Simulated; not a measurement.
**CrF: a trial structure relaxed**

Aim: relax CrF from this start, CuAu (L1_0) type (P4/mmm, No. 123), and see where it ends.

Computed with an electronic-structure code (DFT PBE, scalar-relativistic, plane waves, PAW, unless a step's input says otherwise).

### Step 1. Starting point

Symmetry: P4/mmm, No. 123, tetragonal system. The conventional cell has a = 2.613 Å, b = 2.613 Å, c = 3.424 Å, α = 90.00°, β = 90.00°, γ = 90.00°. Cr (site symmetry 4/mmm) has 8 F at 2.52 Å and 4 Cr at 2.61 Å as nearest neighbours. Around F (site symmetry 4/mmm) lie 8 Cr at 2.52 Å.

Coordinates:

```cif
data_structure
_symmetry_space_group_name_H-M 'P4/mmm'
_symmetry_Int_Tables_number 123
_cell_length_a 2.6127
_cell_length_b 2.6127
_cell_length_c 3.4244
_cell_angle_alpha 90.000
_cell_angle_beta 90.000
_cell_angle_gamma 90.000
_cell_volume 23.38
loop_
_atom_site_label
_atom_site_type_symbol
_atom_site_symmetry_multiplicity
_atom_site_Wyckoff_symbol
_atom_site_fract_x
_atom_site_fract_y
_atom_site_fract_z
_atom_site_occupancy
Cr1 Cr 1 d 0.50000 0.50000 0.50000 1
F1 F 1 a 0.00000 0.00000 0.00000 1
```

### Step 2. Probe: one point at the start

File input.yaml:

```yaml
crystal:
  lattice:
    - [2.6126586116, 0.0, 0.0]
    - [0.0, 2.6126586116, 0.0]
    - [0.0, 0.0, 3.4244489659]
  atoms:
    - { symbol: Cr, position: [0.5, 0.5, 0.5], spin: 3.0 }
    - { symbol: F, position: [0.0, 0.0, 0.0] }
basis:
  ecutwfc: 420
kpoints:
  mp_grid: { grid: [8, 8, 6] }
hamiltonian:
  xc: pbe
scf:
  occupations: { method: gaussian, width: 0.1 }
  lower_state_search: "off"
output:
  forces: true
  stress: true
  eigenvalues: true
  populations: true
magnetization:
  spin_polarized: true
```

The run is started by

```bash
$ dft run input.yaml --threads 1 --pin off --max-ram 2560MiB --backend cpu --events-out ev --progress --plain --runs-dir out
```

Output, shortened:

```text
[...]
SCF converged after 20 iterations
an eigenvalue changed by more than its tolerance at an iteration that met the thresholds in force, so the SCF went on 1 time: the last check found none over its tolerance
Magnetization: 4.6237 μB (12.8118 up, 8.1882 down)
Absolute magnetization: 4.6239 μB (∫|ρ↑−ρ↓|, with the PAW one-centre terms)
Spin contamination: 0.0080 ħ² per cell (⟨S²⟩ above its minimum at these occupations)
Per-site moments (μB) at R_I (Å): [(3.891729849184825, 1.0390338024114163), (0.14491391109594023, 1.0390338024114163)]
Free energy (F): -4183.894904 eV
[...]
E sigma→0 (E₀):  -4183.889469 eV
Entropy (-TS):   -0.010869 eV (-5.435 meV/atom)
Fermi energy:    12.585568 eV
[...]
--- Forces (eV/Å), atoms counted from 1 ---
  atom   1  Cr     0.00000000     0.00000000     0.00000000
  atom   2  F     -0.00000000    -0.00000000     0.00000000
[...]
--- Stress (GPa, compression-positive) ---
       23.669323       0.000000       0.000000
        0.000000      23.669323       0.000000
        0.000000       0.000000       1.255612
  P = ⅓ Tr σ = 16.1981 GPa (161.981 kbar)
--- Band table (eV; the first three rows and the last of 120) ---
  k-point 0 ↑: bands = ["-60.0352", "-31.3339", "-31.3339", "-31.3326", "-12.9237", "5.3835", "7.1800", "7.1800", "7.8277", "9.0179", "10.8953", "12.2782", "12.2782", "12.7461", "22.8723", "24.4909"]
[...]
--- Löwdin populations: 2 sites ---
  site symbol       q [e]    m [muB]
     0     Cr     13.3426     4.4656
     1      F      7.5748     0.1255
  spilling = 0.003933 (of n_electrons = 21.000000)
```

It took 6.9 s on 1 thread of Arm Neoverse V1, shared host; peak memory 0.29 GiB.

By site:

| atom | moment in the atom's sphere (μB) | Löwdin electrons |
| --- | --- | --- |
| Cr1 | 3.89 | 13.34 |
| F2 | 0.14 | 7.57 |

The probe gives pressure 16.2 GPa, largest force 0.00 eV/Å, gap on this mesh none (metal). With stress or forces this large, a rough relaxation on a coarse mesh goes ahead of the careful one.

### Step 3. Coarse relaxation

File input.yaml:

```yaml
crystal:
  lattice:
    - [2.6126586116, 0.0, 0.0]
    - [0.0, 2.6126586116, 0.0]
    - [0.0, 0.0, 3.4244489659]
  atoms:
    - { symbol: Cr, position: [0.5, 0.5, 0.5], spin: 4.28 }
    - { symbol: F, position: [0.0, 0.0, 0.0], spin: 0.16 }
basis:
  ecutwfc: 420
kpoints:
  mp_grid: { grid: [6, 6, 6] }
hamiltonian:
  xc: pbe
scf:
  occupations: { method: gaussian, width: 0.1 }
  lower_state_search: "off"
output:
  forces: true
  stress: true
  eigenvalues: true
  populations: true
magnetization:
  spin_polarized: true
relax:
  adjacent_minimum: "off"
  f_tol: 0.04
  max_steps: 70
  cell: { stress_tol: 0.4 }
```

The run is started by

```bash
$ dft run input.yaml --threads 1 --pin off --max-ram 2560MiB --backend cpu --events-out ev --progress --plain --runs-dir out
```

Output:

```text
Warning: RAYON_NUM_THREADS=1 ignored (pool sized by the plan → 1); use --threads N
Engine: dft, aarch64-unknown-linux-gnu
Pseudopotentials: kind: paw
Pseudopotential: Cr, paw, valence charge 14, recommended cutoff 420 eV (normal), Cr.paw
Pseudopotential: F, paw, valence charge 7, recommended cutoff 420 eV (normal), F.paw
Functional definition: PBE
  parameter kappa = 0.804
  parameter beta = 0.06672455060314922
  exchange = pbe_x(kappa = kappa, mu = beta*pi^2/3)
  correlation = pbe_c(beta = beta)
Crystal: 2 atoms, lattice volume = 23.375 Å³
Basis set: ecut = 420 eV, 455 PW (Γ), exchange–correlation on 36×36×48 points (8 copies of the dense FFT grid, shifted against one another)
Bands: 17, of which v1, the nominal top of the filled ones, is band 11 counted from 1 (10 counted from 0)
Symmetry: 16 space group operations
Space group: P4/mmm (ITA 123), of the structure as read, at distance tolerance 2.9e-5 Å
Magnetic group: BNS 123.339 (UNI 999), of the structure as read, at distance tolerance 2.9e-5 Å
k-points: 40 of 216
Non-local potential: Cr, projectors of the file, l = 0: 3, l = 1: 2, l = 2: 3, l = 3: 1
Non-local potential: F, projectors of the file, l = 0: 2, l = 1: 2, l = 2: 1
PAW form: soft (Blöchl's): semilocal exchange-correlation on the pseudo side does not see the compensation charge
PAW one-centre angular grid: Cr, 590 points (default); XC on 64 Gauss nodes
PAW one-centre angular grid: F, 110 points (default); XC on 64 Gauss nodes
Initial density: superposition of atomic densities (chi_scale 0.1, normalization cell, long waves kept (reshape's long-wave potential 0.03 eV rms))
Starting moments: Σ|m| = 4.44 μB on 2 of 2 sites
Initial wavefunctions: pseudopotential atomic-orbital guess
Functional: x = pbe(κ = 0.804, μ = 0.2195149727645171), c = pbe(β = 0.06672455060314922)
SCF iter   1: F=—  HF=-4192.531685 eV  |F-HF|=—  |Δ(HF+E_count)|=         —  Δρ=3.58e-1 (↑2.82e-1 ↓3.58e-1)  dr2=1.02e2  dr2_m=1.46e0  M=3.180 μB ∫|m|=3.196 μB  β_m=0.30  ethr=3.10e-3  ⟨swp⟩=3.6  Hψ=5511  notcnv=0
preconditioner: auto → none  [metal: Δε(μ)=0.008 eV  Ē_g=12.296 eV  σ=0.100 eV  W_gap=0.05  n_scr=6 (ndim 8)  ℏωp=27.7 eV  f_vac=0.000  D(μ)=2.26/eV (n_scr^D=28)  sad-step TF]
SCF iter   2: F=—  HF=-4183.981941 eV  |F-HF|=—  |Δ(HF+E_count)|=    8.55e0  Δρ=1.11e-1 (↑1.11e-1 ↓6.57e-2)  dr2=2.13e0  dr2_m=8.09e-1  M=3.661 μB ∫|m|=3.661 μB  β_m=0.30  ethr=3.10e-3  ⟨swp⟩=3.6  Hψ=3784  notcnv=0  defer=104
SCF iter   3: F=—  HF=-4183.704660 eV  |F-HF|=—  |Δ(HF+E_count)|=   2.77e-1  Δρ=5.17e-2 (↑5.17e-2 ↓3.20e-2)  dr2=3.92e-1  dr2_m=1.94e-1  M=3.946 μB ∫|m|=3.946 μB  β_m=0.30  ethr=3.10e-3  ⟨swp⟩=2.8  Hψ=2986  notcnv=0  defer=84
SCF iter   4: F=—  HF=-4183.759034 eV  |F-HF|=—  |Δ(HF+E_count)|=   5.44e-2  Δρ=2.09e-2 (↑2.09e-2 ↓1.50e-2)  dr2=8.85e-3  dr2_m=6.21e-2  M=4.069 μB ∫|m|=4.069 μB  β_m=0.30  ethr=1.87e-3  ⟨swp⟩=2.1  Hψ=2822  notcnv=0  defer=83
SCF iter   5: F=—  HF=-4183.829453 eV  |F-HF|=—  |Δ(HF+E_count)|=   7.04e-2  Δρ=1.40e-2 (↑1.40e-2 ↓1.11e-2)  dr2=2.55e-3  dr2_m=3.17e-2  M=4.096 μB ∫|m|=4.096 μB  β_m=0.30  ethr=4.21e-5  ⟨swp⟩=2.0  Hψ=2518  notcnv=0  defer=83
SCF iter   6: F=—  HF=-4183.870901 eV  |F-HF|=—  |Δ(HF+E_count)|=   4.14e-2  Δρ=9.72e-3 (↑9.72e-3 ↓8.45e-3)  dr2=1.73e-3  dr2_m=1.73e-2  M=4.103 μB ∫|m|=4.103 μB  β_m=0.30  ethr=1.21e-5  ⟨swp⟩=2.0  Hψ=2554  notcnv=0  defer=83
Mixer restart at iter 6: flushing history
spin-set hold released at iteration 6 (site moments contracting): the magnetisation degrees of freedom join the quasi-Newton model from the next iteration; the mixer history was flushed
SCF iter   7: F=—  HF=-4183.884243 eV  |F-HF|=—  |Δ(HF+E_count)|=   1.33e-2  Δρ=6.36e-3 (↑6.36e-3 ↓6.20e-3)  dr2=1.57e-4  dr2_m=8.28e-3  M=4.133 μB ∫|m|=4.133 μB  β_m=0.57  ethr=8.23e-6  ⟨swp⟩=2.3  Hψ=2046  notcnv=0  defer=83
SCF iter   8: F=—  HF=-4183.903415 eV  |F-HF|=—  |Δ(HF+E_count)|=   1.92e-2  Δρ=4.47e-3 (↑4.47e-3 ↓3.35e-3)  dr2=8.52e-3  dr2_m=9.73e-4  M=4.180 μB ∫|m|=4.181 μB  β_m=0.49  ethr=7.47e-7  ⟨swp⟩=2.7  Hψ=2647  notcnv=0  defer=83
SCF iter   9: F=—  HF=-4183.903370 eV  |F-HF|=—  |Δ(HF+E_count)|=   4.49e-5  Δρ=2.98e-3 (↑2.98e-3 ↓1.90e-3)  dr2=8.03e-4  dr2_m=1.04e-3  M=4.206 μB ∫|m|=4.206 μB  β_m=0.64  ethr=7.47e-7  ⟨swp⟩=2.1  Hψ=2803  notcnv=0  defer=83
SCF iter  10: F=—  HF=-4183.904169 eV  |F-HF|=—  |Δ(HF+E_count)|=   7.99e-4  Δρ=2.19e-3 (↑2.19e-3 ↓1.37e-3)  dr2=3.58e-4  dr2_m=5.92e-4  M=4.226 μB ∫|m|=4.226 μB  β_m=0.70  ethr=7.47e-7  ⟨swp⟩=2.1  Hψ=1971  notcnv=0  defer=83
SCF iter  11: F=—  HF=-4183.904459 eV  |F-HF|=—  |Δ(HF+E_count)|=   2.90e-4  Δρ=5.99e-4 (↑5.66e-4 ↓5.99e-4)  dr2=1.53e-4  dr2_m=1.84e-5  M=4.240 μB ∫|m|=4.240 μB  β_m=0.61  ethr=7.47e-7  ⟨swp⟩=2.0  Hψ=2132  notcnv=0  defer=83
SCF iter  12: F=—  HF=-4183.904431 eV  |F-HF|=—  |Δ(HF+E_count)|=   2.84e-5  Δρ=3.36e-4 (↑3.36e-4 ↓1.49e-4)  dr2=1.16e-5  dr2_m=1.13e-5  M=4.244 μB ∫|m|=4.245 μB  β_m=0.67  ethr=7.28e-7  ⟨swp⟩=2.0  Hψ=1571  notcnv=0  defer=83
SCF iter  13: F=—  HF=-4183.904447 eV  |F-HF|=—  |Δ(HF+E_count)|=   1.60e-5  Δρ=5.12e-5 (↑4.92e-5 ↓5.12e-5)  dr2=3.18e-7  dr2_m=4.03e-7  M=4.246 μB ∫|m|=4.246 μB  β_m=0.83  ethr=5.51e-8  ⟨swp⟩=2.6  Hψ=2123  notcnv=0  defer=83
iter 14 did not close the SCF: its close was put off for a magnetic moment that had not settled (scf_convergence_deferred on its scf_iter line)
SCF iter  14: F=-4183.904448 eV  HF=-4183.904448 eV  |F-HF|=8.25e-8  |Δ(HF+E_count)|=   1.38e-6  Δρ=2.00e-5 (↑2.00e-5 ↓1.28e-5)  dr2=2.42e-8  dr2_m=4.81e-8  M=4.246 μB ∫|m|=4.246 μB  β_m=0.92  ethr=4.76e-10  ⟨swp⟩=7.1  Hψ=6306  notcnv=0
iter 15 did not close the SCF: its close was put off until two iterations running show no level that it waits for move by more than its bar (scf_convergence_deferred on its scf_iter line)
SCF iter  15: F=-4183.904448 eV  HF=-4183.904448 eV  |F-HF|=8.38e-10  |Δ(HF+E_count)|=   1.71e-7  Δρ=2.96e-6 (↑2.96e-6 ↓2.60e-6)  dr2=1.65e-9  dr2_m=9.78e-10  M=4.246 μB ∫|m|=4.246 μB  β_m=0.96  ethr=1.15e-10  ⟨swp⟩=2.1  Hψ=4364  notcnv=0
SCF iter  16: F=-4183.904448 eV  HF=-4183.904448 eV  |F-HF|=5.46e-12  |Δ(HF+E_count)|=   3.21e-9  Δρ=9.20e-7 (↑9.20e-7 ↓4.83e-7)  dr2=1.39e-10  dr2_m=6.84e-11  M=4.246 μB ∫|m|=4.246 μB  ethr=7.87e-12  ⟨swp⟩=1.1  Hψ=3846  notcnv=0
SCF 1 converged in 16 iterations: F = -4183.904448 eV  dr2 = 1.39e-10
relax step   1: F+E_penalty+E_count = -4183.90444820 eV  Δ(F+E_penalty+E_count) = +0.000e0 eV  max|allowed force component| = 3.787e-29 eV/Å  Δτ_max = 0.0000 Å  P = +11.899 GPa  Ω = 23.375 Å³  (16 SCF iters, dr2 threshold 1.00e-7 eV, accepted)
[... from here on, the SCF cycles and remarks between the steps are left out ...]
relax step   2: F+E_penalty+E_count = -4184.15992321 eV  Δ(F+E_penalty+E_count) = -2.555e-1 eV  max|allowed force component| = 3.303e-30 eV/Å  Δτ_max = 0.0000 Å  P = +7.594 GPa  Ω = 25.130 Å³  energy of the carried Pulay correction = -6.369e-3 eV  (9 SCF iters, dr2 threshold 2.00e-7 eV, accepted)
relax step   3: F+E_penalty+E_count = -4184.27534715 eV  Δ(F+E_penalty+E_count) = -1.154e-1 eV  max|allowed force component| = 1.578e-29 eV/Å  Δτ_max = 0.0000 Å  P = -0.564 GPa  Ω = 26.667 Å³  energy of the carried Pulay correction = -1.176e-2 eV  (9 SCF iters, dr2 threshold 2.00e-7 eV, accepted)
relax step   4: F+E_penalty+E_count = -4184.29918462 eV  Δ(F+E_penalty+E_count) = -2.384e-2 eV  max|allowed force component| = 1.302e-29 eV/Å  Δτ_max = 0.0000 Å  P = -1.101 GPa  Ω = 26.436 Å³  energy of the carried Pulay correction = -1.145e-2 eV  (7 SCF iters, dr2 threshold 2.00e-7 eV, accepted)
relax step   5: F+E_penalty+E_count = -4184.30121369 eV  Δ(F+E_penalty+E_count) = -2.029e-3 eV  max|allowed force component| = 3.155e-30 eV/Å  Δτ_max = 0.0000 Å  P = -0.102 GPa  Ω = 26.156 Å³  energy of the carried Pulay correction = -1.064e-2 eV  (6 SCF iters, dr2 threshold 2.00e-7 eV, accepted)
relax step   6: F+E_penalty+E_count = -4184.37557215 eV  Δ(F+E_penalty+E_count) = -7.436e-2 eV  max|allowed force component| = 9.466e-30 eV/Å  Δτ_max = 0.0000 Å  P = +4.023 GPa  Ω = 26.156 Å³  stress off target by 5.61e0 GPa  SCF on the basis re-selected at this cell (its energy is not comparable with the rows above)  (7 SCF iters)
relax step   7: F+E_penalty+E_count = -4184.39828655 eV  Δ(F+E_penalty+E_count) = -2.271e-2 eV  max|allowed force component| = 3.155e-30 eV/Å  Δτ_max = 0.0000 Å  P = +1.283 GPa  Ω = 26.966 Å³  energy of the carried Pulay correction = -3.069e-3 eV  (7 SCF iters, dr2 threshold 2.00e-7 eV, accepted)
relax step   8: F+E_penalty+E_count = -4184.39843196 eV  Δ(F+E_penalty+E_count) = -1.454e-4 eV  max|allowed force component| = 9.466e-30 eV/Å  Δτ_max = 0.0000 Å  P = -0.060 GPa  Ω = 27.415 Å³  energy of the carried Pulay correction = -5.171e-3 eV  (6 SCF iters, dr2 threshold 2.00e-7 eV, accepted)
relax step   9: F+E_penalty+E_count = -4184.40592479 eV  Δ(F+E_penalty+E_count) = -7.493e-3 eV  max|allowed force component| = 3.155e-30 eV/Å  Δτ_max = 0.0000 Å  P = +0.178 GPa  Ω = 27.415 Å³  stress off target by 3.20e-1 GPa  SCF on the basis re-selected at this cell (its energy is not comparable with the rows above)  (6 SCF iters)
basis re-selected at this cell: Δ(F+E_penalty+E_count) = -7.493e-3 eV, ΔP = +0.238 GPa vs the last step (what re-selecting the basis moved, of the pressure what is left beyond the Pulay correction that the steps carried, after the strain that the cell walked since its last selection, with what the two solves' SCF thresholds leave and, on support functions, any second-order correction that the steps lacked; it is no measure of the basis error at this ecutwfc). The dense FFT grid was sized anew with the basis: this SCF ran on 24×24×24 points, the steps before it on 20×20×24, so part of this shift can come from that change (see relax.cell in the input reference). This SCF's stress stands 3.20e-1 GPa from its target on what of the cell is left free (relax.cell.stress_tol is 4.00e-1 GPa) and its largest allowed force component is 3.16e-30 eV/Å (relax.f_tol is 4.00e-2 eV/Å): within both
SCF converged after 6 iterations
Magnetization: 4.9351 μB (12.9676 up, 8.0324 down)
Absolute magnetization: 4.9352 μB (∫|ρ↑−ρ↓|, with the PAW one-centre terms)
Spin contamination: 0.0048 ħ² per cell (⟨S²⟩ above its minimum at these occupations)
Per-site moments (μB) at R_I (Å): [(4.119506201818828, 1.077182508437847), (0.15518982950687377, 1.077182508437847)]
Free energy (F): -4184.405925 eV
Harris-Foulkes:  -4184.405925 eV  (|F-HF|=5.40e-10)
Internal energy: -4184.399563 eV  (E = F + TS)
E sigma→0 (E₀):  -4184.402744 eV
Entropy (-TS):   -0.006361 eV (-3.181 meV/atom)
Fermi energy:    10.125588 eV
--- Per-component energies (eV) ---
  E_band       = -268.239114
  E_kinetic    = 549.647957
  E_local      = -2097.095781  (includes V_loc(G=0)·N_el)
  E_nonlocal   = 163.438014
  E_hartree    = 855.287003
  E_xc         = -216.418106
  E_vxc        = -276.245410  (∫ρ·V_xc dr)
  E_paw        = -1404.139365  (= ΣΔE_a)
  E_vpaw       = -318.559731  (= ΣTr[D̂ρ^β])
  E_aug_tail   = 0.002218  (compensation charges beyond the density's cutoff)
  E_ewald      = -2035.121503
  E_smearing   = -0.006361  (= −TS)
  E_closure    = -0.000000  (closes the sum)
  Σ components = -4184.405925   (vs F -4184.405925, Δ=0.00e0)
--- Forces (eV/Å), atoms counted from 1 ---
  atom   1  Cr    -0.00000000    -0.00000000     0.00000000
  atom   2  F      0.00000000     0.00000000     0.00000000
  max |Σ_I F_I| component: 6.31e-30 eV/Å
--- Stress (GPa, compression-positive) ---
        0.320306       0.000000       0.000000
        0.000000       0.320306       0.000000
        0.000000       0.000000      -0.106588
  P = ⅓ Tr σ = 0.1780 GPa (1.780 kbar)
--- Band table (eV; the first three rows and the last of 80) ---
  k-point 0 ↑: bands = ["-62.1220", "-33.5181", "-33.5181", "-33.5163", "-14.6139", "4.4402", "4.4714", "4.4714", "6.7319", "7.7213", "7.7347", "9.9200", "9.9200", "9.9281", "22.6225", "22.7170", "23.1997"]
  k-point 1 ↑: bands = ["-62.1202", "-33.5391", "-33.5163", "-33.5163", "-14.5638", "3.5596", "4.4520", "4.4520", "7.7621", "7.7990", "8.1748", "9.8888", "9.8888", "9.9458", "19.4936", "22.7367", "23.4416"]
  k-point 2 ↑: bands = ["-62.1164", "-33.5844", "-33.5126", "-33.5126", "-14.4616", "2.4679", "4.4114", "4.4114", "7.9599", "8.9773", "9.7458", "9.8375", "9.8375", "9.9814", "15.9871", "22.7890", "23.5149"]
  k-point 39 ↓: bands = ["-57.8370", "-29.3817", "-29.3817", "-29.3696", "-13.9278", "3.4764", "3.4764", "3.4848", "13.1513", "13.1810", "13.1810", "14.5275", "14.5389", "17.2641", "17.2641", "17.2769", "23.5010"]
--- Relaxed structure (7 steps of the walk, 7 accepted, 2 SCFs on fresh bases) ---
  F+E_penalty+E_count = -4184.40592479 eV   max|allowed force component| = 3.155e-30 eV/Å   (the final SCF, on the basis selected at the relaxed cell)
  cell:  # Å, volume = 27.4155 Å³
    - [3.0098925251130626, -3.519663439816829e-34, 0.0]
    - [-7.039326879633658e-34, 3.0098925251130626, 0.0]
    - [0.0, 0.0, 3.026172722202603]
  atoms:
    - { symbol: Cr, position: [0.5, 0.5, 0.49999999999999994] }
    - { symbol: F, position: [1.877437337328715e-33, -3.040757405244054e-34, 0.0] }
--- Löwdin populations: 2 sites ---
  site symbol       q [e]    m [muB]
     0     Cr     13.3146     4.7776
     1      F      7.6038     0.1246
  spilling = 0.003884 (of n_electrons = 21.000000)
```

Run time: 24 s. Hardware: 1 thread of Arm Neoverse V1, shared host; peak memory 0.3 GiB.

Relaxation path:

```
step  E - E(step 1) (eV/cell)  largest force component (eV/Å)  pressure (GPa)  volume (Å³)
   1                   0.0000                          0.0000           11.90        23.38
   2                  -0.2555                          0.0000            7.59        25.13
   3                  -0.3709                          0.0000           -0.56        26.67
   4                  -0.3947                          0.0000           -1.10        26.44
   5                  -0.3968                          0.0000           -0.10        26.16
   6                  -0.4711                          0.0000            4.02        26.16
   7                  -0.4938                          0.0000            1.28        26.97
   8                  -0.4940                          0.0000           -0.06        27.42
   9                  -0.5015                          0.0000            0.18        27.42
```

Step 1 is the start. Steps 6, 9 each repeat the geometry before them on a plane-wave basis chosen anew, so the energy can jump there without any move.

|  | before | after | change |
| --- | --- | --- | --- |
| a (Å) | 2.613 | 3.010 | +15.2 % |
| b (Å) | 2.613 | 3.010 | +15.2 % |
| c (Å) | 3.424 | 3.026 | -11.6 % |
| volume (Å³/atom) | 11.69 | 13.71 | +17.3 % |
| shortest distance (Å) | 2.519 | 2.611 | +3.7 % |
| space group (0.01 Å) | P4/mmm | P4/mmm | same |

The run keeps the 16 symmetry operations of the start, so it could not have lowered the symmetry.

Site by site:

```csv
atom,moment in the atom's sphere (μB),Löwdin electrons
Cr1,4.12,13.31
F2,0.16,7.60
```

(Continued in part 2 of 2.)
